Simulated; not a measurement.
# BRu5: from a guess to a relaxed structure, part 2 of 3

The task: take a trial cell of BRu5 to zero force and stress.

DFT PBE, scalar-relativistic, plane waves, PAW. The steps go on from the part before.

## Step 3: Rough relaxation on the coarse mesh

File input.yaml:

```yaml
crystal:
  lattice:
    - [4.74290278, 0.0, 0.0]
    - [-2.37145139, 4.10747429, 0.0]
    - [0.0, 0.0, 3.88245222]
  atoms:
    - { symbol: B, position: [0.0, 0.0, 0.0] }
    - { symbol: Ru, position: [0.5, 0.0, 0.5] }
    - { symbol: Ru, position: [0.5, 0.5, 0.5] }
    - { symbol: Ru, position: [0.0, 0.5, 0.5] }
    - { symbol: Ru, position: [0.33333333, 0.66666667, 0.0] }
    - { symbol: Ru, position: [0.66666667, 0.33333333, 0.0] }
basis:
  ecutwfc: 420
kpoints:
  mp_grid: { grid: [6, 6, 4] }
hamiltonian:
  xc: pbe
scf:
  occupations: { method: gaussian, width: 0.1 }
  lower_state_search: "off"
output:
  forces: true
  stress: true
  eigenvalues: true
relax:
  adjacent_minimum: "off"
  f_tol: 0.04
  max_steps: 70
  cell: { stress_tol: 0.4 }
```

Command:

```console
dft run input.yaml --threads 1 --pin off --max-ram 2560MiB --backend cpu --events-out ev --progress --plain --runs-dir out
```

Log:

```text
Warning: RAYON_NUM_THREADS=1 ignored (pool sized by the plan → 1); use --threads N
Engine: dft, x86_64-unknown-linux-gnu
Pseudopotentials: kind: paw
Pseudopotential: B, paw, valence charge 3, recommended cutoff 420 eV (normal), B.paw
Pseudopotential: Ru, paw, valence charge 16, recommended cutoff 420 eV (normal), Ru.paw
Functional definition: PBE
  parameter kappa = 0.804
  parameter beta = 0.06672455060314922
  exchange = pbe_x(kappa = kappa, mu = beta*pi^2/3)
  correlation = pbe_c(beta = beta)
Crystal: 6 atoms, lattice volume = 75.635 Å³
Basis set: ecut = 420 eV, 1471 PW (Γ), exchange–correlation on 64×64×54 points (8 copies of the dense FFT grid, shifted against one another)
Bands: 50, of which v1, the nominal top of the filled ones, is band 42 counted from 1 (41 counted from 0)
Symmetry: 24 space group operations
Space group: P6/mmm (ITA 191), of the structure as read, at distance tolerance 4.2e-5 Å
k-points: 21 of 144
Non-local potential: B, projectors of the file, l = 0: 2, l = 1: 2, l = 2: 1
Non-local potential: Ru, projectors of the file, l = 0: 3, l = 1: 2, l = 2: 2, l = 3: 1
PAW form: soft (Blöchl's): semilocal exchange-correlation on the pseudo side does not see the compensation charge
PAW one-centre angular grid: B, 110 points (default); XC on 64 Gauss nodes
PAW one-centre angular grid: Ru, 590 points (default); XC on 64 Gauss nodes
Initial density: superposition of atomic densities (neutral atoms: chi_scale 0, normalization atom), corrected by the library's trained network
Initial wavefunctions: pseudopotential atomic-orbital guess
Functional: x = pbe(κ = 0.804, μ = 0.2195149727645171), c = pbe(β = 0.06672455060314922)
SCF iter   1: F=—  HF=-29536.855461 eV  |F-HF|=—  |Δ(HF+E_count)|=         —  Δρ=1.89e-2  dr2=1.05e-1  ethr=1.77e-3  ⟨swp⟩=5.9  Hψ=3643  notcnv=0
preconditioner: auto → Kerker (q_TF=auto, 2.771 Å⁻¹)  [metal: Δε(μ)=0.025 eV  Ē_g=5.567 eV  σ=0.100 eV  W_gap=0.14  n_scr=26 (ndim 8)  ℏωp=28.0 eV  f_vac=0.000  D(μ)=9.13/eV (n_scr^D=136)]
SCF iter   2: F=—  HF=-29536.824452 eV  |F-HF|=—  |Δ(HF+E_count)|=   3.10e-2  Δρ=8.48e-3  dr2=2.91e-2  ethr=1.27e-4  ⟨swp⟩=1.2  Hψ=1245  notcnv=0
SCF iter   3: F=—  HF=-29536.815979 eV  |F-HF|=—  |Δ(HF+E_count)|=   8.47e-3  Δρ=1.66e-3  dr2=1.35e-3  ethr=3.51e-5  ⟨swp⟩=2.8  Hψ=1971  notcnv=0
SCF iter   4: F=—  HF=-29536.815866 eV  |F-HF|=—  |Δ(HF+E_count)|=   1.13e-4  Δρ=4.20e-4  dr2=1.50e-4  ethr=1.63e-6  ⟨swp⟩=2.2  Hψ=1521  notcnv=0  defer=1
SCF iter   5: F=—  HF=-29536.815850 eV  |F-HF|=—  |Δ(HF+E_count)|=   1.60e-5  Δρ=9.41e-5  dr2=5.44e-6  ethr=1.81e-7  ⟨swp⟩=2.0  Hψ=1604  notcnv=0  defer=1
SCF iter   6: F=—  HF=-29536.815830 eV  |F-HF|=—  |Δ(HF+E_count)|=   1.99e-5  Δρ=1.93e-5  dr2=2.61e-7  ethr=6.56e-9  ⟨swp⟩=2.0  Hψ=1600  notcnv=0  defer=1
SCF iter   7: F=-29536.815830 eV  HF=-29536.815830 eV  |F-HF|=1.28e-8  |Δ(HF+E_count)|=   1.16e-8  Δρ=4.59e-6  dr2=2.89e-8  ethr=1.20e-10  ⟨swp⟩=8.4  Hψ=3961  notcnv=0
SCF 1 converged in 7 iterations: F = -29536.815830 eV  dr2 = 2.89e-8
relax step   1: F+E_penalty+E_count = -29536.81583002 eV  Δ(F+E_penalty+E_count) = +0.000e0 eV  max|allowed force component| = 3.701e-17 eV/Å  Δτ_max = 0.0000 Å  P = +75.043 GPa  Ω = 75.635 Å³  (7 SCF iters, dr2 threshold 1.00e-7 eV, accepted)
Crystal: 6 atoms, lattice volume = 82.688 Å³
Basis set: ecut = 420 eV, 1639 PW (Γ), exchange–correlation on 64×64×54 points (8 copies of the dense FFT grid, shifted against one another)
Initial density: handed on by an earlier stage of this run
Initial wavefunctions: those handed on with the density
iter 1 solved again at ethr=2.31e-5 eV; its pass at ethr=3.10e-3 eV (dr2=1.92e-2 eV) is discarded
SCF iter   1: F=—  HF=-29539.638138 eV  |F-HF|=—  |Δ(HF+E_count)|=         —  Δρ=6.24e-3  dr2=1.89e-2  ethr=2.31e-5  ⟨swp⟩=1.7  Hψ=5145  notcnv=0
preconditioner: auto → Kerker (q_TF=auto, 2.730 Å⁻¹)  [metal: Δε(μ)=0.018 eV  Ē_g=4.990 eV  σ=0.100 eV  W_gap=0.10  n_scr=26 (ndim 8)  ℏωp=26.8 eV  f_vac=0.001  D(μ)=11.95/eV (n_scr^D=186)]
SCF iter   2: F=—  HF=-29539.637449 eV  |F-HF|=—  |Δ(HF+E_count)|=   6.89e-4  Δρ=3.05e-3  dr2=4.90e-3  ethr=2.27e-5  ⟨swp⟩=1.2  Hψ=1187  notcnv=0
SCF iter   3: F=—  HF=-29539.637098 eV  |F-HF|=—  |Δ(HF+E_count)|=   3.51e-4  Δρ=5.67e-4  dr2=3.23e-4  ethr=5.90e-6  ⟨swp⟩=2.7  Hψ=1912  notcnv=0
SCF iter   4: F=—  HF=-29539.637090 eV  |F-HF|=—  |Δ(HF+E_count)|=   8.50e-6  Δρ=2.20e-4  dr2=6.20e-5  ethr=3.89e-7  ⟨swp⟩=2.0  Hψ=1302  notcnv=0
SCF iter   5: F=—  HF=-29539.637078 eV  |F-HF|=—  |Δ(HF+E_count)|=   1.13e-5  Δρ=6.64e-5  dr2=6.49e-6  ethr=7.47e-8  ⟨swp⟩=2.0  Hψ=1387  notcnv=0
SCF iter   6: F=-29539.637078 eV  HF=-29539.637078 eV  |F-HF|=3.05e-8  |Δ(HF+E_count)|=   4.11e-9  Δρ=2.20e-5  dr2=4.44e-7  ethr=7.23e-10  ⟨swp⟩=3.9  Hψ=4313  notcnv=0
SCF 2 converged in 6 iterations: F = -29539.637078 eV  dr2 = 4.44e-7
relax step   2: F+E_penalty+E_count = -29539.63707849 eV  Δ(F+E_penalty+E_count) = -2.821e0 eV  max|allowed force component| = 3.701e-17 eV/Å  Δτ_max = 0.0000 Å  P = +34.800 GPa  Ω = 82.688 Å³  energy of the carried Pulay correction = -5.507e-3 eV  (6 SCF iters, dr2 threshold 6.00e-7 eV, accepted)
Crystal: 6 atoms, lattice volume = 87.961 Å³
Basis set: ecut = 420 eV, 1701 PW (Γ), exchange–correlation on 64×64×54 points (8 copies of the dense FFT grid, shifted against one another)
iter 1 solved again at ethr=1.69e-5 eV; its pass at ethr=3.10e-3 eV (dr2=1.40e-2 eV) is discarded
SCF iter   1: F=—  HF=-29540.870263 eV  |F-HF|=—  |Δ(HF+E_count)|=         —  Δρ=6.02e-3  dr2=1.32e-2  ethr=1.69e-5  ⟨swp⟩=2.1  Hψ=5180  notcnv=0
preconditioner: auto → Kerker (q_TF=auto, 2.702 Å⁻¹)  [metal: Δε(μ)=0.021 eV  Ē_g=4.615 eV  σ=0.100 eV  W_gap=0.12  n_scr=26 (ndim 8)  ℏωp=26.0 eV  f_vac=0.001  D(μ)=13.25/eV (n_scr^D=204)]
SCF iter   2: F=—  HF=-29540.868871 eV  |F-HF|=—  |Δ(HF+E_count)|=   1.39e-3  Δρ=2.97e-3  dr2=4.39e-3  ethr=1.59e-5  ⟨swp⟩=1.0  Hψ=1050  notcnv=0
SCF iter   3: F=—  HF=-29540.868421 eV  |F-HF|=—  |Δ(HF+E_count)|=   4.50e-4  Δρ=4.64e-4  dr2=1.75e-4  ethr=5.29e-6  ⟨swp⟩=2.3  Hψ=1587  notcnv=0
SCF iter   4: F=—  HF=-29540.868542 eV  |F-HF|=—  |Δ(HF+E_count)|=   1.21e-4  Δρ=1.46e-4  dr2=2.63e-5  ethr=2.11e-7  ⟨swp⟩=2.0  Hψ=1113  notcnv=0
SCF iter   5: F=—  HF=-29540.868538 eV  |F-HF|=—  |Δ(HF+E_count)|=   3.92e-6  Δρ=4.48e-5  dr2=3.54e-6  ethr=3.17e-8  ⟨swp⟩=2.1  Hψ=1415  notcnv=0
SCF iter   6: F=-29540.868538 eV  HF=-29540.868538 eV  |F-HF|=1.44e-8  |Δ(HF+E_count)|=   1.17e-7  Δρ=1.88e-5  dr2=4.11e-7  ethr=7.23e-10  ⟨swp⟩=5.3  Hψ=3782  notcnv=0
SCF 3 converged in 6 iterations: F = -29540.868538 eV  dr2 = 4.11e-7
relax step   3: F+E_penalty+E_count = -29540.86853815 eV  Δ(F+E_penalty+E_count) = -1.231e0 eV  max|allowed force component| = 3.624e-17 eV/Å  Δτ_max = 0.0000 Å  P = +12.910 GPa  Ω = 87.961 Å³  energy of the carried Pulay correction = -9.430e-3 eV  (6 SCF iters, dr2 threshold 6.00e-7 eV, accepted)
[... from here on, the SCF cycles and remarks between the steps are left out ...]
relax step   4: F+E_penalty+E_count = -29541.44102083 eV  Δ(F+E_penalty+E_count) = -5.725e-1 eV  max|allowed force component| = 4.240e-18 eV/Å  Δτ_max = 0.0000 Å  P = +5.101 GPa  Ω = 89.522 Å³  energy of the carried Pulay correction = -1.082e-2 eV  (6 SCF iters, dr2 threshold 6.00e-7 eV, accepted)
relax step   5: F+E_penalty+E_count = -29541.59417945 eV  Δ(F+E_penalty+E_count) = -1.532e-1 eV  max|allowed force component| = 1.850e-17 eV/Å  Δτ_max = 0.0000 Å  P = +0.406 GPa  Ω = 90.485 Å³  energy of the carried Pulay correction = -1.181e-2 eV  (6 SCF iters, dr2 threshold 6.00e-7 eV, accepted)
relax step   6: F+E_penalty+E_count = -29541.60069619 eV  Δ(F+E_penalty+E_count) = -6.517e-3 eV  max|allowed force component| = 4.626e-18 eV/Å  Δτ_max = 0.0000 Å  P = +0.412 GPa  Ω = 90.592 Å³  energy of the carried Pulay correction = -1.182e-2 eV  (6 SCF iters, dr2 threshold 6.00e-7 eV, accepted)
relax step   7: F+E_penalty+E_count = -29541.60077805 eV  Δ(F+E_penalty+E_count) = -8.186e-5 eV  max|allowed force component| = 9.252e-18 eV/Å  Δτ_max = 0.0000 Å  P = -0.047 GPa  Ω = 90.761 Å³  energy of the carried Pulay correction = -1.193e-2 eV  (6 SCF iters, dr2 threshold 6.00e-7 eV, accepted)
relax step   8: F+E_penalty+E_count = -29541.71186055 eV  Δ(F+E_penalty+E_count) = -1.111e-1 eV  max|allowed force component| = 1.619e-17 eV/Å  Δτ_max = 0.0000 Å  P = +2.015 GPa  Ω = 90.761 Å³  stress off target by 5.12e0 GPa  SCF on the basis re-selected at this cell (its energy is not comparable with the rows above)  (6 SCF iters)
relax step   9: F+E_penalty+E_count = -29541.73090596 eV  Δ(F+E_penalty+E_count) = -1.905e-2 eV  max|allowed force component| = 2.872e-17 eV/Å  Δτ_max = 0.0000 Å  P = +0.459 GPa  Ω = 91.414 Å³  energy of the carried Pulay correction = -2.335e-4 eV  (6 SCF iters, dr2 threshold 6.00e-7 eV, accepted)
relax step  10: F+E_penalty+E_count = -29541.73214098 eV  Δ(F+E_penalty+E_count) = -1.235e-3 eV  max|allowed force component| = 1.947e-17 eV/Å  Δτ_max = 0.0000 Å  P = +0.023 GPa  Ω = 91.610 Å³  energy of the carried Pulay correction = -3.070e-4 eV  (6 SCF iters, dr2 threshold 6.00e-7 eV, accepted)
iter 1 solved again at ethr=1.62e-7 eV; its pass at ethr=3.10e-3 eV (dr2=1.34e-4 eV) is discarded
SCF iter   1: F=—  HF=-29541.732350 eV  |F-HF|=—  |Δ(HF+E_count)|=         —  Δρ=4.20e-5  dr2=1.75e-7  ethr=1.62e-7  ⟨swp⟩=3.7  Hψ=6397  notcnv=0
preconditioner: auto → Kerker (q_TF=auto, 2.684 Å⁻¹)  [metal: Δε(μ)=0.023 eV  Ē_g=4.470 eV  σ=0.100 eV  W_gap=0.13  n_scr=28 (ndim 8)  ℏωp=25.4 eV  f_vac=0.000  D(μ)=7.88/eV (n_scr^D=82)]
SCF iter   2: F=—  HF=-29541.732413 eV  |F-HF|=—  |Δ(HF+E_count)|=   6.30e-5  Δρ=2.10e-5  dr2=3.56e-8  ethr=2.10e-10  ⟨swp⟩=2.7  Hψ=1917  notcnv=0
iter 3 did not close the SCF: its close was put off for the readings that it lacked (scf_convergence_deferred on its scf_iter line)
SCF iter   3: F=-29541.732414 eV  HF=-29541.732414 eV  |F-HF|=1.26e-8  |Δ(HF+E_count)|=   7.04e-7  Δρ=2.99e-6  dr2=1.19e-9  ethr=4.29e-11  ⟨swp⟩=2.2  Hψ=1829  notcnv=0
iter 4 did not close the SCF: its close was put off for the readings that it lacked (scf_convergence_deferred on its scf_iter line)
SCF iter   4: F=-29541.732414 eV  HF=-29541.732414 eV  |F-HF|=5.82e-11  |Δ(HF+E_count)|=   1.28e-8  Δρ=4.47e-7  dr2=9.34e-11  ethr=1.44e-12  ⟨swp⟩=2.0  Hψ=1578  notcnv=0
iter 5 did not close the SCF: its close was put off for the readings that it lacked (scf_convergence_deferred on its scf_iter line)
SCF iter   5: F=-29541.732414 eV  HF=-29541.732414 eV  |F-HF|=0.00e0  |Δ(HF+E_count)|=  8.73e-11  Δρ=9.79e-8  dr2=1.50e-11  ethr=1.00e-12  ⟨swp⟩=1.0  Hψ=1050  notcnv=0
iter 6 did not close the SCF: its close was put off for the readings that it lacked (scf_convergence_deferred on its scf_iter line)
SCF iter   6: F=-29541.732414 eV  HF=-29541.732414 eV  |F-HF|=3.64e-12  |Δ(HF+E_count)|=  1.46e-11  Δρ=3.66e-8  dr2=1.98e-12  ethr=1.00e-12  ⟨swp⟩=1.0  Hψ=1050  notcnv=0
SCF iter   7: F=-29541.732414 eV  HF=-29541.732414 eV  |F-HF|=0.00e0  |Δ(HF+E_count)|=  7.28e-12  Δρ=1.23e-8  dr2=2.24e-13  ethr=1.00e-12  ⟨swp⟩=1.5  Hψ=2212  notcnv=0
SCF 11 converged in 7 iterations: F = -29541.732414 eV  dr2 = 2.24e-13
relax step  11: F+E_penalty+E_count = -29541.73241368 eV  Δ(F+E_penalty+E_count) = -2.727e-4 eV  max|allowed force component| = 1.831e-17 eV/Å  Δτ_max = 0.0000 Å  P = +0.012 GPa  Ω = 91.610 Å³  stress off target by 9.06e-2 GPa  SCF on the basis re-selected at this cell (its energy is not comparable with the rows above)  (7 SCF iters)
basis re-selected at this cell: Δ(F+E_penalty+E_count) = -2.727e-4 eV, ΔP = -0.011 GPa vs the last step (what re-selecting the basis moved, of the pressure what is left beyond the Pulay correction that the steps carried, after the strain that the cell walked since its last selection, with what the two solves' SCF thresholds leave and, on support functions, any second-order correction that the steps lacked; it is no measure of the basis error at this ecutwfc). This SCF's stress stands 9.06e-2 GPa from its target on what of the cell is left free (relax.cell.stress_tol is 4.00e-1 GPa) and its largest allowed force component is 1.83e-17 eV/Å (relax.f_tol is 4.00e-2 eV/Å): within both
SCF converged after 7 iterations
Free energy (F): -29541.732414 eV
Harris-Foulkes:  -29541.732414 eV  (|F-HF|=0.00e0)
Internal energy: -29541.693008 eV  (E = F + TS)
E sigma→0 (E₀):  -29541.712711 eV
Entropy (-TS):   -0.039406 eV (-6.568 meV/atom)
Fermi energy:    17.589289 eV
--- Per-component energies (eV) ---
  E_band       = -697.708793
  E_kinetic    = 2608.734748
  E_local      = -9109.318593  (includes V_loc(G=0)·N_el)
  E_nonlocal   = 1736.539199
  E_hartree    = 3203.074594
  E_xc         = -977.276905
  E_vxc        = -1224.101146  (∫ρ·V_xc dr)
  E_paw        = -17385.184344  (= ΣΔE_a)
  E_vpaw       = -1115.711239  (= ΣTr[D̂ρ^β])
  E_aug_tail   = -0.000930  (compensation charges beyond the density's cutoff)
  E_ewald      = -9618.260777
  E_smearing   = -0.039406  (= −TS)
  E_closure    = -0.000000  (closes the sum)
  Σ components = -29541.732414   (vs F -29541.732414, Δ=0.00e0)
--- Forces (eV/Å), atoms counted from 1 ---
  atom   1  B     -0.00000000    -0.00000000     0.00000000
  atom   2  Ru     0.00000000     0.00000000     0.00000000
  atom   3  Ru    -0.00000000     0.00000000     0.00000000
  atom   4  Ru     0.00000000     0.00000000     0.00000000
  atom   5  Ru    -0.00000000     0.00000000    -0.00000000
  atom   6  Ru     0.00000000    -0.00000000     0.00000000
  max |Σ_I F_I| component: 2.31e-18 eV/Å
--- Stress (GPa, compression-positive) ---
       -0.027329      -0.000000       0.000000
        0.000000      -0.027329      -0.000000
        0.000000      -0.000000       0.090579
  P = ⅓ Tr σ = 0.0120 GPa (0.120 kbar)
--- Band table (eV; the first three rows and the last of 21) ---
  k-point 0: bands = ["-55.7438", "-55.3704", "-55.3704", "-55.2242", "-55.1649", "-27.1929", "-26.0121", "-26.0121", "-25.8482", "-25.3664", "-25.3664", "-25.2783", "-25.2783", "-25.1015", "-25.0669", "-25.0669", "-24.8873", "-24.8439", "-24.8439", "-24.7777", "9.2820", "9.7527", "11.8477", "12.3227", "12.3227", "13.2024", "13.3945", "13.3945", "14.1799", "14.1799", "14.2519", "14.5172", "14.5172", "14.9680", "14.9680", "15.5959", "16.6919", "17.3983", "17.3983", "17.6545", "17.6545", "17.8475", "18.0683", "18.1537", "18.1537", "19.0734", "19.0734", "20.8134", "20.8134", "21.6335"]
  k-point 1: bands = ["-55.7403", "-55.3704", "-55.3704", "-55.2281", "-55.1649", "-27.2100", "-26.0090", "-26.0090", "-25.7415", "-25.4705", "-25.4705", "-25.1718", "-25.1718", "-25.0792", "-25.0675", "-25.0675", "-25.0026", "-24.8470", "-24.8470", "-24.7776", "9.6542", "9.9024", "11.1303", "12.2812", "12.2812", "13.1486", "13.1486", "13.1667", "13.8137", "13.8268", "13.8268", "14.7918", "14.7918", "15.3915", "15.3915", "15.9684", "17.0872", "17.3446", "17.3446", "18.0541", "18.0745", "18.0745", "18.3914", "18.5138", "18.5138", "18.6144", "18.6144", "21.0508", "21.0508", "21.1387"]
  k-point 2: bands = ["-55.7367", "-55.3704", "-55.3704", "-55.2320", "-55.1648", "-27.2268", "-26.0059", "-26.0059", "-25.5820", "-25.5266", "-25.5266", "-25.1708", "-25.1133", "-25.1133", "-25.0680", "-25.0680", "-25.0571", "-24.8501", "-24.8501", "-24.7776", "9.9954", "10.2265", "10.6304", "12.2100", "12.2100", "12.5891", "12.9921", "12.9921", "13.5381", "13.5381", "14.2161", "14.9925", "15.4490", "15.4490", "15.8837", "15.8837", "16.3502", "16.3502", "18.0400", "18.1079", "18.1079", "18.4332", "18.4375", "18.4375", "18.8630", "19.8265", "19.8265", "20.9317", "21.2774", "21.2774"]
  k-point 20: bands = ["-55.5562", "-55.5562", "-55.3708", "-55.1985", "-55.1985", "-26.3568", "-26.3568", "-25.6169", "-25.5489", "-25.5023", "-25.5023", "-25.2716", "-25.1715", "-25.1715", "-25.1452", "-25.1452", "-25.1258", "-25.0657", "-25.0657", "-25.0332", "10.7340", "12.2478", "12.2478", "12.8163", "13.2225", "13.2225", "13.2402", "13.6783", "13.6783", "14.2970", "14.2970", "14.8909", "14.8909", "14.9599", "14.9599", "15.0112", "15.5196", "15.7882", "17.1886", "17.1886", "17.2481", "17.2585", "17.9614", "17.9614", "18.2227", "18.5940", "18.5940", "18.7074", "19.0336", "19.0336"]
--- Relaxed structure (9 steps of the walk, 9 accepted, 2 SCFs on fresh bases) ---
  F+E_penalty+E_count = -29541.73241368 eV   max|allowed force component| = 1.831e-17 eV/Å   (the final SCF, on the basis selected at the relaxed cell)
  cell:  # Å, volume = 91.6104 Å³
    - [4.749065847001998, 1.1789707483546793e-33, -5.039874954798628e-34]
    - [-2.374532923500999, 4.112811667748793, 1.2728918366128677e-34]
    - [-1.1197916366746283e-33, -1.1787280386048717e-34, 4.6902697552085195]
  atoms:
    - { symbol: B, position: [-7.867208947695886e-35, 8.46596536704074e-36, -2.5061373641853467e-35] }
    - { symbol: Ru, position: [0.49999999999999994, -1.1070877787668681e-35, 0.49999999999999994] }
    - { symbol: Ru, position: [0.49999999999999994, 0.49999999999999994, 0.49999999999999994] }
    - { symbol: Ru, position: [1.2506096672290639e-34, 0.49999999999999994, 0.49999999999999994] }
    - { symbol: Ru, position: [0.33333333333333326, 0.6666666666666665, -1.3305780851087152e-35] }
    - { symbol: Ru, position: [0.6666666666666665, 0.33333333333333326, -1.3434963189447227e-35] }
```

Wall time 56 s (1 thread of Intel Xeon at 2.70GHz, shared host); peak memory 0.42 GiB.

Step by step:

```csv
step,energy from step 1 (eV/cell),largest force component (eV/Å),pressure (GPa),volume (Å³)
1,0.0000,0.0000,75.04,75.64
2,-2.8212,0.0000,34.80,82.69
3,-4.0527,0.0000,12.91,87.96
4,-4.6252,0.0000,5.10,89.52
5,-4.7783,0.0000,0.41,90.48
6,-4.7849,0.0000,0.41,90.59
7,-4.7849,0.0000,-0.05,90.76
8,-4.8960,0.0000,2.02,90.76
9,-4.9151,0.0000,0.46,91.41
10,-4.9163,0.0000,0.02,91.61
11,-4.9166,0.0000,0.01,91.61
```

Step 1 is the start. Steps 8, 11 each repeat the geometry before them on a plane-wave basis chosen anew, so the energy can jump there without any move.

|  | before | after | change |
| --- | --- | --- | --- |
| a (Å) | 4.743 | 4.749 | +0.1 % |
| b (Å) | 4.743 | 4.749 | +0.1 % |
| c (Å) | 3.882 | 4.690 | +20.8 % |
| volume (Å³/atom) | 12.61 | 15.27 | +21.1 % |
| shortest distance (Å) | 2.371 | 2.375 | +0.1 % |
| space group (0.01 Å) | P6/mmm | P6/mmm | same |

Forces and stress were held to the start's 24 operations: a distortion of lower symmetry was not tested.

[end of part 2 of 3]
